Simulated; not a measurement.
# La: a line through an energy map, part 2 of 2

Aim: follow the energy of La (P6_3/mmc, No. 194; 4 atoms in the cell) along one coordinate, lattice constant a (and b), with the other held at lattice constant c = 11.711 Å.

DFT PBEsol, scalar-relativistic, plane waves, PAW. The steps go on from the part before.

## 10. The run at (3.698 Å, 11.711 Å)

Input file input.yaml:

```yaml
crystal:
  lattice:
    - [3.6979, 0.0, 0.0]
    - [-1.84895, 3.2024753407, 0.0]
    - [0.0, 0.0, 11.7108379461]
  atoms:
    - { symbol: La, position: [0.0, 0.0, 0.0] }
    - { symbol: La, position: [0.0, 0.0, 0.5] }
    - { symbol: La, position: [0.3333333333, 0.6666666667, 0.25] }
    - { symbol: La, position: [0.6666666667, 0.3333333333, 0.75] }
basis:
  ecutwfc: 420
kpoints:
  mp_grid: { grid: [12, 12, 4] }
hamiltonian:
  xc: pbesol
scf:
  occupations: { method: gaussian, width: 0.15 }
output:
  forces: true
  stress: true
  eigenvalues: true
```

On the command line:

```bash
> dft run input.yaml --threads 4 --pin off --max-ram 10240MiB --backend cpu --events-out ev --progress --plain --runs-dir out
```

What it wrote, shortened:

```text
[...]
SCF converged after 6 iterations
Free energy (F): -24645.135360 eV
[...]
E sigma→0 (E₀):  -24645.099845 eV
Entropy (-TS):   -0.071029 eV (-17.757 meV/atom)
Fermi energy:    11.813633 eV
[...]
--- Forces (eV/Å), atoms counted from 1 ---
  atom   1  La     0.00000000     0.00000000     0.00000000
  atom   2  La     0.00000000    -0.00000000     0.00000000
  atom   3  La    -0.00000000     0.00000000     0.00000000
  atom   4  La    -0.00000000    -0.00000000     0.00000000
[...]
--- Stress (GPa, compression-positive) ---
       -0.768392       0.000000       0.000000
       -0.000000      -0.768392       0.000000
        0.000000       0.000000       0.016573
  P = ⅓ Tr σ = -0.5067 GPa (-5.067 kbar)
--- Band table (eV; the first three rows and the last of 57) ---
  k-point 0: bands = ["-20.9637", "-20.8278", "-20.8176", "-20.6752", "-5.4923", "-4.6669", "-4.6576", "-4.0202", "-4.0202", "-3.8995", "-3.8995", "-3.8932", "-3.8932", "-3.7681", "-3.7681", "-3.6984", "8.6154", "9.9270", "9.9922", "10.0054", "12.3694", "12.5258", "13.0173", "13.0173", [...]
[...]
```

It took 4.3 s on 4 threads of Intel Xeon at 2.70GHz, shared host; peak memory 0.59 GiB.

That is 1.8 meV/atom from the zero.

## 11. Point (3.735 Å, 11.711 Å)

Edit input.yaml of step 10 so:

```diff
@@ -2,4 +2,4 @@
   lattice:
-    - [3.6979, 0.0, 0.0]
-    - [-1.84895, 3.2024753407, 0.0]
+    - [3.7345, 0.0, 0.0]
+    - [-1.86725, 3.2341718704, 0.0]
     - [0.0, 0.0, 11.7108379461]
```

On the command line:

```bash
> dft run input.yaml --threads 4 --pin off --max-ram 10240MiB --backend cpu --events-out ev --progress --plain --runs-dir out
```

What it wrote, shortened:

```text
[...]
SCF converged after 7 iterations
Free energy (F): -24645.116586 eV
[...]
E sigma→0 (E₀):  -24645.080305 eV
Entropy (-TS):   -0.072562 eV (-18.140 meV/atom)
Fermi energy:    11.546322 eV
[...]
--- Forces (eV/Å), atoms counted from 1 ---
  atom   1  La     0.00000000     0.00000000     0.00000000
  atom   2  La     0.00000000     0.00000000    -0.00000000
  atom   3  La    -0.00000000    -0.00000000     0.00000000
  atom   4  La     0.00000000     0.00000000     0.00000000
[...]
--- Stress (GPa, compression-positive) ---
       -1.401132       0.000000       0.000000
        0.000000      -1.401132       0.000000
        0.000000       0.000000      -0.162270
  P = ⅓ Tr σ = -0.9882 GPa (-9.882 kbar)
--- Band table (eV; the first three rows and the last of 57) ---
  k-point 0: bands = ["-21.2508", "-21.1203", "-21.1104", "-20.9740", "-5.7444", "-4.9491", "-4.9395", "-4.3573", "-4.3573", "-4.2368", "-4.2368", "-4.2316", "-4.2316", "-4.1066", "-4.1066", "-4.0187", "8.3322", "9.6785", "9.7182", "9.7277", "12.0964", "12.2568", "12.7146", "12.7146", [...]
[...]
```

Run time: 5.2 s. Hardware: 4 threads of Intel Xeon at 2.70GHz, shared host; peak memory 0.59 GiB.

That is 7 meV/atom from the zero.

## 12. The run at (3.771 Å, 11.711 Å)

Edit input.yaml of step 11 so:

```diff
@@ -2,4 +2,4 @@
   lattice:
-    - [3.7345, 0.0, 0.0]
-    - [-1.86725, 3.2341718704, 0.0]
+    - [3.7711, 0.0, 0.0]
+    - [-1.88555, 3.2658684002, 0.0]
     - [0.0, 0.0, 11.7108379461]
@@ -22 +22,5 @@
   eigenvalues: true
+  write_density: true
+  write_potential: true
+  elf: true
+  volumetric_format: npy
```

On the command line:

```bash
> dft run input.yaml --threads 4 --pin off --max-ram 10240MiB --backend cpu --events-out ev --progress --plain --runs-dir out
```

What it wrote, shortened:

```text
Warning: RAYON_NUM_THREADS=4 ignored (pool sized by the plan → 4); use --threads N
[...]
[... 3 set-up lines as earlier in the session ...]
[...]
Crystal: 4 atoms, lattice volume = 144.230 Å³
Basis set: ecut = 420 eV, 2823 PW (Γ), exchange–correlation on 54×54×160 points (8 copies of the dense FFT grid, shifted against one another)
Bands: 27, of which v1, the nominal top of the filled ones, is band 22 counted from 1 (21 counted from 0)
[... 1 set-up line as earlier in the session ...]
Space group: P63/mmc (ITA 194), of the structure as read, at distance tolerance 5.2e-5 Å
k-points: 57 of 576
[...]
SCF iter   1: F=—  HF=-24645.090144 eV  |F-HF|=—  |Δ(HF+E_count)|=         —  Δρ=3.67e-3  dr2=1.90e-2  ethr=1.77e-3  ⟨swp⟩=5.8  Hψ=7405  notcnv=0
[...]
SCF iter   7: F=-24645.087108 eV  HF=-24645.087108 eV  |F-HF|=1.82e-10  |Δ(HF+E_count)|=   1.21e-8  Δρ=1.59e-6  dr2=3.69e-9  ethr=2.27e-10  ⟨swp⟩=14.8  Hψ=12899  notcnv=0
[...]
SCF converged after 7 iterations
Free energy (F): -24645.087108 eV
[...]
E sigma→0 (E₀):  -24645.050000 eV
Entropy (-TS):   -0.074215 eV (-18.554 meV/atom)
Fermi energy:    11.285158 eV
[...]
--- Forces (eV/Å), atoms counted from 1 ---
  atom   1  La     0.00000000     0.00000000     0.00000000
  atom   2  La     0.00000000    -0.00000000     0.00000000
  atom   3  La    -0.00000000     0.00000000     0.00000000
  atom   4  La     0.00000000    -0.00000000     0.00000000
[...]
--- Stress (GPa, compression-positive) ---
       -1.979480      -0.000000       0.000000
        0.000000      -1.979480       0.000000
        0.000000       0.000000      -0.349649
  P = ⅓ Tr σ = -1.4362 GPa (-14.362 kbar)
--- Band table (eV; the first three rows and the last of 57) ---
[... band rows left out ...]
[...]
```

It took 5.5 s on 4 threads of Intel Xeon at 2.70GHz, shared host; peak memory 0.61 GiB.

Density in a lattice plane of the grid's cell (edges 3.77 and 11.71 Å, at 0.000 of the third edge), which holds La.

Ten even steps from '0' (0.09 e/Å³) to '9' (1.67 e/Å³):
```
98200028
21000001
00000000
00001000
00012100
00001000
00000000
21000001
98200028
79500059
98200028
21000001
00000000
00001000
00012100
00001000
00000000
21000001
98200028
79500059
```
Columns run along the first of these edges and rows up along the second, over one cell in 8 and 20 even steps from the bottom left corner. Atoms in the plane (fractional): La at (0.00, 0.00), La at (0.00, 0.50).

ELF in the same plane.

Ten even steps from ' ' (0.01) to '@' (0.81):
```
%%@@##..::..##@@
**==::::--::::==
----::..::..::--
**==::--++--::==
**--::**%%**::--
**==::--++--::==
----::..::..::--
**==::::--::::==
%%@@##..::..##@@
  **@@::..::@@**
%%@@##..::..##@@
**==::::--::::==
----::..::..::--
**==::--++--::==
**--::**%%**::--
**==::--++--::==
----::..::..::--
**==::::--::::==
%%@@##..::..##@@
  **@@::..::@@**
```
Columns run along the first of these edges and rows up along the second, over one cell in 8 and 20 even steps from the bottom left corner. Atoms in the plane (fractional): La at (0.00, 0.00), La at (0.00, 0.50).

Both are smooth fields of the valence electrons: close to the nuclei they are not physical.

The highest ELF values outside the cores: 0.68 between the atoms, 2.5 Å from La.

Energy on the map's scale: 14 meV/atom.

## 13. Point (3.808 Å, 11.711 Å)

Edit input.yaml of step 12 so:

```diff
@@ -2,4 +2,4 @@
   lattice:
-    - [3.7711, 0.0, 0.0]
-    - [-1.88555, 3.2658684002, 0.0]
+    - [3.8077, 0.0, 0.0]
+    - [-1.90385, 3.29756493, 0.0]
     - [0.0, 0.0, 11.7108379461]
@@ -22,5 +22 @@
   eigenvalues: true
-  write_density: true
-  write_potential: true
-  elf: true
-  volumetric_format: npy
```

On the command line:

```bash
> dft run input.yaml --threads 4 --pin off --max-ram 10240MiB --backend cpu --events-out ev --progress --plain --runs-dir out
```

What it wrote, shortened:

```text
Warning: RAYON_NUM_THREADS=4 ignored (pool sized by the plan → 4); use --threads N
[...]
[... 3 set-up lines as earlier in the session ...]
[...]
Crystal: 4 atoms, lattice volume = 147.043 Å³
Basis set: ecut = 420 eV, 2871 PW (Γ), exchange–correlation on 54×54×160 points (8 copies of the dense FFT grid, shifted against one another)
Bands: 27, of which v1, the nominal top of the filled ones, is band 22 counted from 1 (21 counted from 0)
[... 1 set-up line as earlier in the session ...]
Space group: P63/mmc (ITA 194), of the structure as read, at distance tolerance 5.3e-5 Å
k-points: 57 of 576
[...]
SCF iter   1: F=—  HF=-24645.050531 eV  |F-HF|=—  |Δ(HF+E_count)|=         —  Δρ=3.51e-3  dr2=1.69e-2  ethr=1.77e-3  ⟨swp⟩=5.9  Hψ=7553  notcnv=0
[...]
SCF iter   7: F=-24645.047616 eV  HF=-24645.047616 eV  |F-HF|=3.49e-10  |Δ(HF+E_count)|=   1.33e-8  Δρ=1.66e-6  dr2=4.32e-9  ethr=2.27e-10  ⟨swp⟩=10.2  Hψ=7666  notcnv=0
[...]
SCF converged after 7 iterations
Free energy (F): -24645.047616 eV
[...]
E sigma→0 (E₀):  -24645.009751 eV
Entropy (-TS):   -0.075730 eV (-18.932 meV/atom)
Fermi energy:    11.029980 eV
[...]
--- Forces (eV/Å), atoms counted from 1 ---
  atom   1  La    -0.00000000    -0.00000000     0.00000000
  atom   2  La    -0.00000000    -0.00000000    -0.00000000
  atom   3  La     0.00000000    -0.00000000     0.00000000
  atom   4  La     0.00000000     0.00000000     0.00000000
[...]
--- Stress (GPa, compression-positive) ---
       -2.510385      -0.000000       0.000000
        0.000000      -2.510385       0.000000
        0.000000       0.000000      -0.542347
  P = ⅓ Tr σ = -1.8544 GPa (-18.544 kbar)
--- Band table (eV; the first three rows and the last of 57) ---
[... band rows left out ...]
[...]
```

It took 5 s on 4 threads of Intel Xeon at 2.70GHz, shared host; peak memory 0.6 GiB.

That is 24 meV/atom from the zero.

## 14. The run at (3.844 Å, 11.711 Å)

Edit input.yaml of step 13 so:

```diff
@@ -2,4 +2,4 @@
   lattice:
-    - [3.8077, 0.0, 0.0]
-    - [-1.90385, 3.29756493, 0.0]
+    - [3.8443, 0.0, 0.0]
+    - [-1.92215, 3.3292614598, 0.0]
     - [0.0, 0.0, 11.7108379461]
```

On the command line:

```bash
> dft run input.yaml --threads 4 --pin off --max-ram 10240MiB --backend cpu --events-out ev --progress --plain --runs-dir out
```

What it wrote, shortened:

```text
[...]
SCF converged after 6 iterations
Free energy (F): -24644.998693 eV
[...]
E sigma→0 (E₀):  -24644.960261 eV
Entropy (-TS):   -0.076865 eV (-19.216 meV/atom)
Fermi energy:    10.780795 eV
[...]
--- Forces (eV/Å), atoms counted from 1 ---
  atom   1  La     0.00000000     0.00000000     0.00000000
  atom   2  La    -0.00000000    -0.00000000     0.00000000
  atom   3  La     0.00000000    -0.00000000     0.00000000
  atom   4  La     0.00000000     0.00000000     0.00000000
[...]
--- Stress (GPa, compression-positive) ---
       -3.001781       0.000000       0.000000
        0.000000      -3.001781       0.000000
        0.000000       0.000000      -0.736471
  P = ⅓ Tr σ = -2.2467 GPa (-22.467 kbar)
--- Band table (eV; the first three rows and the last of 57) ---
  k-point 0: bands = ["-22.0825", "-21.9672", "-21.9585", "-21.8386", "-6.4751", "-5.7656", "-5.7547", "-5.3132", "-5.3132", "-5.1934", "-5.1934", "-5.1917", "-5.1917", "-5.0677", "-5.0677", "-4.9415", "7.5435", "8.9512", "8.9533", "8.9866", "11.3236", "11.4959", "11.8518", "11.8518", [...]
[...]
```

It took 5.2 s on 4 threads of Intel Xeon at 2.70GHz, shared host; peak memory 0.61 GiB.

On the map this point reads 36 meV/atom.

## 15. The line in numbers

What follows sums up all 2 parts.

| lattice constant a (and b) (Å) | step | energy (meV/atom) | slope (meV/atom per Å) | pressure (GPa) |
| --- | --- | --- | --- | --- |
| 3.478 | 3 | 42 | −494 | 3.32 |
| 3.515 | 4 | 26 | −380 | 2.55 |
| 3.551 | 5 | 14 | −273 | 1.83 |
| 3.588 | 6 | 6 | −172 | 1.18 |
| 3.625 | 7 | 1.3 | −78 | 0.57 |
| 3.661 | – | 0 | 9 | 0.01 |
| 3.698 | 10 | 1.8 | 90 | −0.51 |
| 3.735 | 11 | 7 | 166 | −0.99 |
| 3.771 | 12 | 14 | 236 | −1.44 |
| 3.808 | 13 | 24 | 303 | −1.85 |
| 3.844 | 14 | 36 | 365 | −2.25 |

Energies count from the relaxed crystal. Rows without a step come from runs not printed here or follow by symmetry. Slopes come from the forces (and the stress, where the cell changes), not from differences of energies.

```
                                                                                                             run  outcome
step 8, run with mixing.algorithm anderson, mixing.beta 1.5, mixing.ndim 1, preconditioner none (against step 7)  refused
```

In words: The lowest point of the line is at 3.661 Å, 0 meV/atom from the zero. Energies and slopes round the minimum, fitted together, put the minimum at 3.6575 Å, with a curvature of about 2300 meV/atom per Å². The highest point computed, at 3.478 Å, lies 42 meV/atom above the lowest. This is one cut through a surface in two coordinates; it holds the lowest point sampled, which need not be a minimum. Spin-orbit coupling is left out for La.
